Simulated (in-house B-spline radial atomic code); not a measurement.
**No⁵⁹⁺: excited configurations in jj coupling**

Aim: the energies of several excited configurations of No⁵⁹⁺ above a reference configuration, each from its own self-consistent run.

Program: in-house B-spline radial atomic code version 1. Level of theory: Dirac-Hartree-Fock, average of configuration, Fermi nucleus, basis-set limit. These are calculated values, not measurements, unless marked.

## Step 1: The atom as given

| Quantity | Value |
| --- | --- |
| element | nobelium (Z = 102) |
| charge | +59 |
| electrons | 43 |
| configuration | 1s2 2s2 2p6 3s2 3p6 3d10 4s2 4p6 4d-4 4d+3 |
| Hamiltonian | Dirac-Coulomb |
| nucleus | Fermi, rms radius 5.899 fm |

In configurations, a minus sign after the shell means j = l − 1/2 and a plus sign j = l + 1/2; the count of electrons follows.

Settings of the run:

```ini
Z = 102
electrons = 43.0
configuration = 1s2 2s2 2p6 3s2 3p6 3d10 4s2 4p6 4d-4 4d+3
hamiltonian = dirac
method = hf
spin_polarised = False
nucleus = fermi
rms_radius = 5.8989240695087215
mass_number = 259
atomic_mass = 259.100998364
speed_of_light = 137.035999084
```

From the earlier run of the reference: total energy -34033.911447 hartree. Levels, eight at most:

| orbital | occupation | energy (eV) | <r> (bohr) |
| --- | --- | --- | --- |
| 3p3/2 | 4 | -8953.45 | 0.1355 |
| 3d3/2 | 4 | -8303.88 | 0.1161 |
| 3d5/2 | 6 | -7998.98 | 0.1219 |
| 4s1/2 | 2 | -4999.63 | 0.2533 |
| 4p1/2 | 2 | -4804.06 | 0.2484 |
| 4p3/2 | 4 | -4273.32 | 0.2780 |
| 4d3/2 | 4 | -3979.80 | 0.2655 |
| 4d5/2 | 3 | -3879.62 | 0.2734 |

## Step 2: Configuration 1s2 2s2 2p6 3s2 3p6 3d10 4s2 4p6 4d-4 4d+2 8g-1

The settings differ from step 1 so:

```diff
@@ -2,3 +2,3 @@
 electrons = 43.0
-configuration = 1s2 2s2 2p6 3s2 3p6 3d10 4s2 4p6 4d-4 4d+3
+configuration = 1s2 2s2 2p6 3s2 3p6 3d10 4s2 4p6 4d-4 4d+2 8g-1
 hamiltonian = dirac
```

The program writes no log. Results of the run, from its result record (rounded, main fields):

```text
{
  "status": "converged",
  "scf [iteration, energy, orbital gradient]": [
    [1, -33744.8035462, 15.0],
    [2, -33916.9638486, 1.72],
    [3, -33919.6524369, 0.745],
    [4, -33920.1550776, 0.322],
    [5, -33920.2682427, 0.0435],
    [6, -33920.2704082, 0.000294],
    [7, -33920.2704083, 7.56e-06],
    [8, -33920.2704083, 9.29e-08]
  ],
  "energy [hartree]": {"total": -33920.2704083, "kinetic": 45085.3198246, "nuclear": -84921.7740764, "coulomb": 6339.01908609, "exact_exchange": -422.83524267},
  "breit [hartree]": {"gaunt": 59.67532, "retardation": -6.063067, "frequency_dependence": -1.658896},
  "qed [hartree]": {"self_energy": 53.95723, "uehling": -16.01464, "wichmann_kroll": 0.9467688},
  "recoil [hartree]": 0.04049653,
  "total_with_corrections [hartree]": -33829.3872001,
  "orbitals [hartree, bohr; first row names the columns]": [
    ["name", "occ", "eps", "<r>"],
    ["1s1/2", 2.0, -5651.2929, 0.01162],
    ["2s1/2", 2.0, -1207.0957, 0.047806],
    ["2p1/2", 2.0, -1171.8557, 0.038092],
    ["2p3/2", 4.0, -932.91722, 0.049718],
    ["3s1/2", 2.0, -406.17833, 0.12403],
    ["3p1/2", 2.0, -390.31737, 0.1157],
    ["3p3/2", 4.0, -331.87, 0.13537],
    ["3d3/2", 4.0, -308.13865, 0.11599],
    ["3d5/2", 6.0, -296.83089, 0.12179],
    ["4s1/2", 2.0, -185.92442, 0.25264],
    ["4p1/2", 2.0, -178.83449, 0.24764],
    ["4p3/2", 4.0, -159.031, 0.27704],
    ["4d3/2", 4.0, -148.48102, 0.26437],
    ["4d5/2", 2.0, -144.73515, 0.27218],
    ["8g7/2", 1.0, -28.881549, 1.3881]
  ],
  "sum_r [bohr^k]": {"-1": 832.9188, "1": 7.708186, "2": 3.643714},
  "energy_minus_base [hartree]": 113.641039,
  "energy_minus_base_with_corrections [hartree]": 113.54263
}
```

Wall time 0.99 s (1 thread, shared host).

energy_minus_base is the energy less that of the reference run.

Radial density 4πr²n(r) and radial functions P(r) = rR(r):

```
r (bohr)      4πr²n    4d5/2    8g7/2
 0.00136      57.79   0.0002   0.0000
 0.00209      88.90   0.0005   0.0000
 0.00322      126.2   0.0017   0.0000
 0.00495      158.5   0.0057   0.0000
 0.00762      169.0   0.0183   0.0000
  0.0117      153.6   0.0556   0.0000
  0.0180      148.8   0.1579   0.0001
  0.0277      187.3   0.4012   0.0006
  0.0426      194.2   0.8531   0.0037
  0.0656      160.3   1.3523   0.0201
   0.101      188.8   1.1652   0.0921
   0.155      106.3  -0.4268   0.3106
   0.239      80.55  -2.1129   0.6185
   0.367      30.63  -1.5479   0.2082
   0.564      1.272  -0.2896  -0.6864
   0.868     0.5309  -0.0082   0.7280
    1.34     0.5378   0.0000  -0.7331
    2.05     0.2845   0.0000  -0.5334
    3.16  4.675e-05   0.0000  -0.0068
    4.86  4.541e-11   0.0000   0.0000
```

Clear maxima of the radial density (full grid of the record): 0.0076, 0.034, 0.10, 0.87, 1.7 bohr.

X-ray form factor of the spherical density:

| sinθ/λ (1/Å) | f (electrons) |
| --- | --- |
| 0 | 43.000 |
| 0.1 | 42.742 |
| 0.2 | 42.073 |
| 0.3 | 41.221 |
| 0.4 | 40.347 |
| 0.6 | 38.466 |
| 0.8 | 36.001 |
| 1 | 33.182 |
| 1.4 | 27.526 |
| 1.8 | 22.568 |
| 2.5 | 16.803 |
| 4 | 10.669 |
| 6 | 6.100 |

## Step 3: 1s2 2s2 2p6 3s2 3p6 3d-4 3d+5 4s2 4p6 4d-2 4d+5 6s1

The settings differ from step 2 so:

```diff
@@ -2,3 +2,3 @@
 electrons = 43.0
-configuration = 1s2 2s2 2p6 3s2 3p6 3d10 4s2 4p6 4d-4 4d+2 8g-1
+configuration = 1s2 2s2 2p6 3s2 3p6 3d-4 3d+5 4s2 4p6 4d-2 4d+5 6s1
 hamiltonian = dirac
```

Main fields:

```text
{
  "status": "converged",
  "scf [iteration, energy, orbital gradient]": [
    [1, -33625.7328533, 936.0],
    [2, -32987.0249044, 23.1],
    [3, -32999.7582525, 22.4],
    [4, -33026.6565532, 22.2],
    [5, -33693.7106755, 14.7],
    [6, -33797.6951014, 9.94],
    [7, -33791.7083821, 3.9],
    [8, -33800.1378064, 1.74],
    [9, -33800.1428037, 0.503],
    [10, -33800.2713416, 0.289],
    [11, -33800.3456002, 0.091],
    [12, -33800.3458859, 0.00606],
    [13, -33800.3458967, 0.00233],
    [14, -33800.345897, 0.000278],
    [15, -33800.345897, 0.000109],
    [16, -33800.345897, 2.69e-06],
    [17, -33800.345897, 9.81e-08]
  ],
  "energy [hartree]": {"total": -33800.345897, "kinetic": 44975.4175933, "nuclear": -84627.3175118, "coulomb": 6264.66308164, "exact_exchange": -413.109060221},
  "breit [hartree]": {"gaunt": 59.31767, "retardation": -6.036697, "frequency_dependence": -1.660077},
  "qed [hartree]": {"self_energy": 54.04533, "uehling": -16.03972, "wichmann_kroll": 0.9481625},
  "recoil [hartree]": 0.04051441,
  "total_with_corrections [hartree]": -33709.7307133,
  "orbitals [hartree, bohr; first row names the columns]": [
    ["name", "occ", "eps", "<r>"],
    ["1s1/2", 2.0, -5654.4664, 0.01162],
    ["2s1/2", 2.0, -1210.2274, 0.047792],
    ["2p1/2", 2.0, -1174.9256, 0.038081],
    ["2p3/2", 4.0, -936.03439, 0.049691],
    ["3s1/2", 2.0, -407.91661, 0.12375],
    ["3p1/2", 2.0, -392.257, 0.1154],
    ["3p3/2", 4.0, -333.29653, 0.13503],
    ["3d3/2", 4.0, -309.99884, 0.11572],
    ["3d5/2", 5.0, -281.79089, 0.11304],
    ["4s1/2", 2.0, -186.24184, 0.25169],
    ["4p1/2", 2.0, -178.58102, 0.24662],
    ["4p3/2", 4.0, -159.51167, 0.27578],
    ["4d3/2", 2.0, -148.60438, 0.26286],
    ["4d5/2", 5.0, -162.15748, 0.27897],
    ["6s1/2", 1.0, -67.243718, 0.67196]
  ],
  "sum_r [bohr^k]": {"-1": 830.0326, "1": 7.132475, "2": 2.030098},
  "energy_minus_base [hartree]": 233.56555,
  "energy_minus_base_with_corrections [hartree]": 233.199116
}
```

It took 1.5 s on 1 thread, shared host.

## Step 4: 1s2 2s2 2p6 3s2 3p6 3d10 4s2 4p-1 4p+4 4d-1 4d+6 5s1

The settings differ from step 3 so:

```diff
@@ -2,3 +2,3 @@
 electrons = 43.0
-configuration = 1s2 2s2 2p6 3s2 3p6 3d-4 3d+5 4s2 4p6 4d-2 4d+5 6s1
+configuration = 1s2 2s2 2p6 3s2 3p6 3d10 4s2 4p-1 4p+4 4d-1 4d+6 5s1
 hamiltonian = dirac
```

Main fields:

```text
{
  "status": "converged",
  "scf [iteration, energy, orbital gradient]": [
    [1, -33776.4703063, 16.0],
    [2, -33947.5004105, 1.72],
    [3, -33950.3391885, 0.745],
    [4, -33950.8636392, 0.321],
    [5, -33950.9798489, 0.0446],
    [6, -33950.9822401, 0.000306],
    [7, -33950.9822402, 5.88e-06],
    [8, -33950.9822402, 8.32e-08]
  ],
  "energy [hartree]": {"total": -33950.9822402, "kinetic": 45056.0594719, "nuclear": -84969.1692204, "coulomb": 6383.95424806, "exact_exchange": -421.826739787},
  "breit [hartree]": {"gaunt": 59.35697, "retardation": -6.060536, "frequency_dependence": -1.678356},
  "qed [hartree]": {"self_energy": 54.04424, "uehling": -16.03062, "wichmann_kroll": 0.9472984},
  "recoil [hartree]": 0.0406936,
  "total_with_corrections [hartree]": -33860.3625501,
  "orbitals [hartree, bohr; first row names the columns]": [
    ["name", "occ", "eps", "<r>"],
    ["1s1/2", 2.0, -5650.8266, 0.011619],
    ["2s1/2", 2.0, -1206.119, 0.047798],
    ["2p1/2", 2.0, -1170.5477, 0.038085],
    ["2p3/2", 4.0, -932.0927, 0.049714],
    ["3s1/2", 2.0, -405.07615, 0.124],
    ["3p1/2", 2.0, -388.93608, 0.11582],
    ["3p3/2", 4.0, -330.80826, 0.13541],
    ["3d3/2", 4.0, -306.60661, 0.11619],
    ["3d5/2", 6.0, -295.94617, 0.12161],
    ["4s1/2", 2.0, -184.6338, 0.25269],
    ["4p1/2", 1.0, -177.00321, 0.24754],
    ["4p3/2", 4.0, -158.3569, 0.27701],
    ["4d3/2", 1.0, -146.93636, 0.26454],
    ["4d5/2", 6.0, -143.65506, 0.2724],
    ["5s1/2", 1.0, -103.57108, 0.43757]
  ],
  "sum_r [bohr^k]": {"-1": 833.384, "1": 6.807027, "2": 1.706635},
  "energy_minus_base [hartree]": 82.9292068,
  "energy_minus_base_with_corrections [hartree]": 82.5672796
}
```

It took 0.82 s on 1 thread, shared host.

## Step 5: Run with 1s2 2s2 2p6 3s2 3p6 3d-3 3d+6 4s2 4p6 4d-1 4d+6 7f+1

The settings differ from step 4 so:

```diff
@@ -2,3 +2,3 @@
 electrons = 43.0
-configuration = 1s2 2s2 2p6 3s2 3p6 3d10 4s2 4p-1 4p+4 4d-1 4d+6 5s1
+configuration = 1s2 2s2 2p6 3s2 3p6 3d-3 3d+6 4s2 4p6 4d-1 4d+6 7f+1
 hamiltonian = dirac
```

Main fields:

```text
{
  "status": "converged",
  "scf [iteration, energy, orbital gradient]": [
    [1, -33581.0314824, 15.2],
    [2, -33754.8534524, 1.39],
    [3, -33757.3067366, 0.605],
    [4, -33757.7708181, 0.263],
    [5, -33757.8774161, 0.0344],
    [6, -33757.8792456, 0.00026],
    [7, -33757.8792457, 6.95e-06],
    [8, -33757.8792457, 8.63e-08]
  ],
  "energy [hartree]": {"total": -33757.8792457, "kinetic": 44886.5319892, "nuclear": -84462.2478765, "coulomb": 6232.76768364, "exact_exchange": -414.931042105},
  "breit [hartree]": {"gaunt": 59.07253, "retardation": -6.029714, "frequency_dependence": -1.673357},
  "qed [hartree]": {"self_energy": 54.02131, "uehling": -16.02249, "wichmann_kroll": 0.9472242},
  "recoil [hartree]": 0.04047414,
  "total_with_corrections [hartree]": -33667.5232652,
  "orbitals [hartree, bohr; first row names the columns]": [
    ["name", "occ", "eps", "<r>"],
    ["1s1/2", 2.0, -5655.9027, 0.01162],
    ["2s1/2", 2.0, -1211.3844, 0.047786],
    ["2p1/2", 2.0, -1175.8426, 0.038059],
    ["2p3/2", 4.0, -937.42885, 0.04969],
    ["3s1/2", 2.0, -408.66757, 0.12371],
    ["3p1/2", 2.0, -392.4876, 0.11539],
    ["3p3/2", 4.0, -334.26369, 0.13496],
    ["3d3/2", 3.0, -310.58905, 0.11562],
    ["3d5/2", 6.0, -299.86339, 0.12103],
    ["4s1/2", 2.0, -186.79543, 0.25162],
    ["4p1/2", 2.0, -178.84424, 0.24654],
    ["4p3/2", 4.0, -160.21112, 0.27554],
    ["4d3/2", 1.0, -149.03289, 0.26294],
    ["4d5/2", 6.0, -145.53993, 0.27066],
    ["7f7/2", 1.0, -39.358982, 1.0435]
  ],
  "sum_r [bohr^k]": {"-1": 828.4138, "1": 7.513634, "2": 2.761152},
  "energy_minus_base [hartree]": 276.032201,
  "energy_minus_base_with_corrections [hartree]": 275.406564
}
```

Wall time 0.96 s (1 thread, shared host).

## Step 6: Run with 1s2 2s2 2p6 3s2 3p6 3d10 4s2 4p-2 4p+3 4d-2 4d+5 6s1

The settings differ from step 5 so:

```diff
@@ -2,3 +2,3 @@
 electrons = 43.0
-configuration = 1s2 2s2 2p6 3s2 3p6 3d-3 3d+6 4s2 4p6 4d-1 4d+6 7f+1
+configuration = 1s2 2s2 2p6 3s2 3p6 3d10 4s2 4p-2 4p+3 4d-2 4d+5 6s1
 hamiltonian = dirac
```

Main fields:

```text
{
  "status": "converged",
  "scf [iteration, energy, orbital gradient]": [
    [1, -33762.3186061, 15.6],
    [2, -33932.9487762, 1.77],
    [3, -33935.8495991, 0.761],
    [4, -33936.3841677, 0.325],
    [5, -33936.5018692, 0.048],
    [6, -33936.5043816, 0.000432],
    [7, -33936.5043817, 5.91e-06],
    [8, -33936.5043817, 7.61e-08]
  ],
  "energy [hartree]": {"total": -33936.5043817, "kinetic": 45093.0418718, "nuclear": -84976.2433498, "coulomb": 6365.83058227, "exact_exchange": -419.13348597},
  "breit [hartree]": {"gaunt": 59.50217, "retardation": -6.051364, "frequency_dependence": -1.638455},
  "qed [hartree]": {"self_energy": 53.99643, "uehling": -16.03332, "wichmann_kroll": 0.9477367},
  "recoil [hartree]": 0.04046584,
  "total_with_corrections [hartree]": -33845.7407204,
  "orbitals [hartree, bohr; first row names the columns]": [
    ["name", "occ", "eps", "<r>"],
    ["1s1/2", 2.0, -5650.8604, 0.01162],
    ["2s1/2", 2.0, -1206.4081, 0.047802],
    ["2p1/2", 2.0, -1171.0568, 0.038082],
    ["2p3/2", 4.0, -932.30968, 0.049721],
    ["3s1/2", 2.0, -405.42024, 0.12404],
    ["3p1/2", 2.0, -389.50714, 0.11571],
    ["3p3/2", 4.0, -331.10841, 0.13557],
    ["3d3/2", 4.0, -307.14146, 0.11619],
    ["3d5/2", 6.0, -296.24478, 0.12178],
    ["4s1/2", 2.0, -185.06742, 0.25259],
    ["4p1/2", 2.0, -177.54393, 0.24767],
    ["4p3/2", 3.0, -158.73295, 0.2768],
    ["4d3/2", 2.0, -147.67696, 0.26433],
    ["4d5/2", 5.0, -143.94662, 0.27224],
    ["6s1/2", 1.0, -67.086401, 0.67342]
  ],
  "sum_r [bohr^k]": {"-1": 833.4533, "1": 7.005317, "2": 1.976177},
  "energy_minus_base [hartree]": 97.4070653,
  "energy_minus_base_with_corrections [hartree]": 97.1891093
}
```

Run time: 0.87 s. Hardware: 1 thread, shared host.

## Step 7: 1s2 2s2 2p6 3s2 3p6 3d10 4s2 4p6 4d-3 4d+4

The settings differ from step 6 so:

```diff
@@ -2,3 +2,3 @@
 electrons = 43.0
-configuration = 1s2 2s2 2p6 3s2 3p6 3d10 4s2 4p-2 4p+3 4d-2 4d+5 6s1
+configuration = 1s2 2s2 2p6 3s2 3p6 3d10 4s2 4p6 4d-3 4d+4
 hamiltonian = dirac
```

Main fields:

```text
{
  "status": "converged",
  "scf [iteration, energy, orbital gradient]": [
    [1, -33858.4962698, 14.9],
    [2, -34026.8118397, 1.76],
    [3, -34029.6554668, 0.757],
    [4, -34030.1799847, 0.324],
    [5, -34030.2958375, 0.0477],
    [6, -34030.298264, 0.000347],
    [7, -34030.2982641, 7.03e-06],
    [8, -34030.2982641, 9.48e-08]
  ],
  "energy [hartree]": {"total": -34030.2982641, "kinetic": 45186.3574934, "nuclear": -85244.8148857, "coulomb": 6453.67693193, "exact_exchange": -425.517803757},
  "breit [hartree]": {"gaunt": 59.74482, "retardation": -6.088425, "frequency_dependence": -1.662668},
  "qed [hartree]": {"self_energy": 53.96182, "uehling": -16.01204, "wichmann_kroll": 0.9466143},
  "recoil [hartree]": 0.04049664,
  "total_with_corrections [hartree]": -33939.3676417,
  "orbitals [hartree, bohr; first row names the columns]": [
    ["name", "occ", "eps", "<r>"],
    ["1s1/2", 2.0, -5648.0885, 0.01162],
    ["2s1/2", 2.0, -1203.918, 0.04781],
    ["2p1/2", 2.0, -1168.5549, 0.038092],
    ["2p3/2", 4.0, -929.82812, 0.049726],
    ["3s1/2", 2.0, -403.3608, 0.1241],
    ["3p1/2", 2.0, -387.42172, 0.11578],
    ["3p3/2", 4.0, -329.13232, 0.13552],
    ["3d3/2", 4.0, -305.14289, 0.11628],
    ["3d5/2", 6.0, -294.11223, 0.1219],
    ["4s1/2", 2.0, -183.77884, 0.2533],
    ["4p1/2", 2.0, -176.32402, 0.24836],
    ["4p3/2", 4.0, -157.20501, 0.27787],
    ["4d3/2", 3.0, -146.26475, 0.26536],
    ["4d5/2", 4.0, -142.63617, 0.27334]
  ],
  "sum_r [bohr^k]": {"-1": 836.0858, "1": 6.616582, "2": 1.561359},
  "energy_minus_base [hartree]": 3.6131829,
  "energy_minus_base_with_corrections [hartree]": 3.562188
}
```

Run time: 0.77 s. Hardware: 1 thread, shared host.

## Step 8: Configuration 1s2 2s2 2p6 3s2 3p6 3d10 4s2 4p6 4d-1 4d+6

The settings differ from step 7 so:

```diff
@@ -2,3 +2,3 @@
 electrons = 43.0
-configuration = 1s2 2s2 2p6 3s2 3p6 3d10 4s2 4p6 4d-3 4d+4
+configuration = 1s2 2s2 2p6 3s2 3p6 3d10 4s2 4p6 4d-1 4d+6
 hamiltonian = dirac
```

Main fields:

```text
{
  "status": "converged",
  "scf [iteration, energy, orbital gradient]": [
    [1, -33850.8484039, 14.9],
    [2, -34019.8915824, 1.72],
    [3, -34022.6117208, 0.743],
    [4, -34023.11695, 0.321],
    [5, -34023.2298869, 0.0442],
    [6, -34023.2321122, 0.000272],
    [7, -34023.2321123, 7.86e-06],
    [8, -34023.2321123, 7.4e-08]
  ],
  "energy [hartree]": {"total": -34023.2321123, "kinetic": 45164.357332, "nuclear": -85208.344821, "coulomb": 6448.78544292, "exact_exchange": -428.030066187},
  "breit [hartree]": {"gaunt": 59.65319, "retardation": -6.088203, "frequency_dependence": -1.668414},
  "qed [hartree]": {"self_energy": 53.97844, "uehling": -16.01259, "wichmann_kroll": 0.9466442},
  "recoil [hartree]": 0.04048771,
  "total_with_corrections [hartree]": -33932.3825564,
  "orbitals [hartree, bohr; first row names the columns]": [
    ["name", "occ", "eps", "<r>"],
    ["1s1/2", 2.0, -5648.4515, 0.01162],
    ["2s1/2", 2.0, -1204.2036, 0.047808],
    ["2p1/2", 2.0, -1168.7105, 0.038085],
    ["2p3/2", 4.0, -930.21359, 0.049725],
    ["3s1/2", 2.0, -403.53591, 0.12409],
    ["3p1/2", 2.0, -387.54541, 0.11576],
    ["3p3/2", 4.0, -329.32943, 0.13553],
    ["3d3/2", 4.0, -305.10422, 0.1163],
    ["3d5/2", 6.0, -294.42137, 0.12171],
    ["4s1/2", 2.0, -183.87004, 0.25324],
    ["4p1/2", 2.0, -175.87923, 0.24831],
    ["4p3/2", 4.0, -157.53081, 0.27767],
    ["4d3/2", 1.0, -146.28223, 0.26527],
    ["4d5/2", 6.0, -142.76028, 0.27334]
  ],
  "sum_r [bohr^k]": {"-1": 835.7283, "1": 6.63031, "2": 1.569572},
  "energy_minus_base [hartree]": 10.6793347,
  "energy_minus_base_with_corrections [hartree]": 10.5472732
}
```

Wall time 0.7 s (1 thread, shared host).

## Step 9: All configurations in order

| net move | configuration | energy above the reference (eV) | with Breit, QED, recoil (eV) | largest <r> (bohr) |
| --- | --- | --- | --- | --- |
| 4d3/2 → 4d5/2 | 1s2 2s2 2p6 3s2 3p6 3d10 4s2 4p6 4d-3 4d+4 | 98.320 | 96.932 | 0.278 |
| 3×4d3/2 → 3×4d5/2 | 1s2 2s2 2p6 3s2 3p6 3d10 4s2 4p6 4d-1 4d+6 | 290.60 | 287.01 | 0.278 |
| 3×4d3/2, 4p1/2 → 3×4d5/2, 5s | 1s2 2s2 2p6 3s2 3p6 3d10 4s2 4p-1 4p+4 4d-1 4d+6 5s1 | 2256.62 | 2246.77 | 0.438 |
| 2×4d3/2, 4p3/2 → 2×4d5/2, 6s | 1s2 2s2 2p6 3s2 3p6 3d10 4s2 4p-2 4p+3 4d-2 4d+5 6s1 | 2650.58 | 2644.65 | 0.673 |
| 4d5/2 → 8g7/2 | 1s2 2s2 2p6 3s2 3p6 3d10 4s2 4p6 4d-4 4d+2 8g-1 | 3092.33 | 3089.65 | 1.39 |
| 3d5/2, 2×4d3/2 → 2×4d5/2, 6s | 1s2 2s2 2p6 3s2 3p6 3d-4 3d+5 4s2 4p6 4d-2 4d+5 6s1 | 6355.64 | 6345.67 | 0.672 |
| 3d3/2, 3×4d3/2 → 3×4d5/2, 7f7/2 | 1s2 2s2 2p6 3s2 3p6 3d-3 3d+6 4s2 4p6 4d-1 4d+6 7f+1 | 7511.22 | 7494.19 | 1.04 |

**Reading.** At the bottom stands 4d3/2 → 4d5/2 (98.320 eV), at the top 3d3/2, 3×4d3/2 → 3×4d5/2, 7f7/2 (7511.22 eV). 2 of them lie more than 2 % above the ionisation threshold that Koopmans' theorem gives (3879.62 eV), where such states can decay by emitting an electron. Two partly filled shells share a symmetry and can mix in the average, which may lower the energy, for: 3d5/2, 2×4d3/2 → 2×4d5/2, 6s; 3d3/2, 3×4d3/2 → 3×4d5/2, 7f7/2. These are averages over configurations, without correlation, not spectroscopic levels.
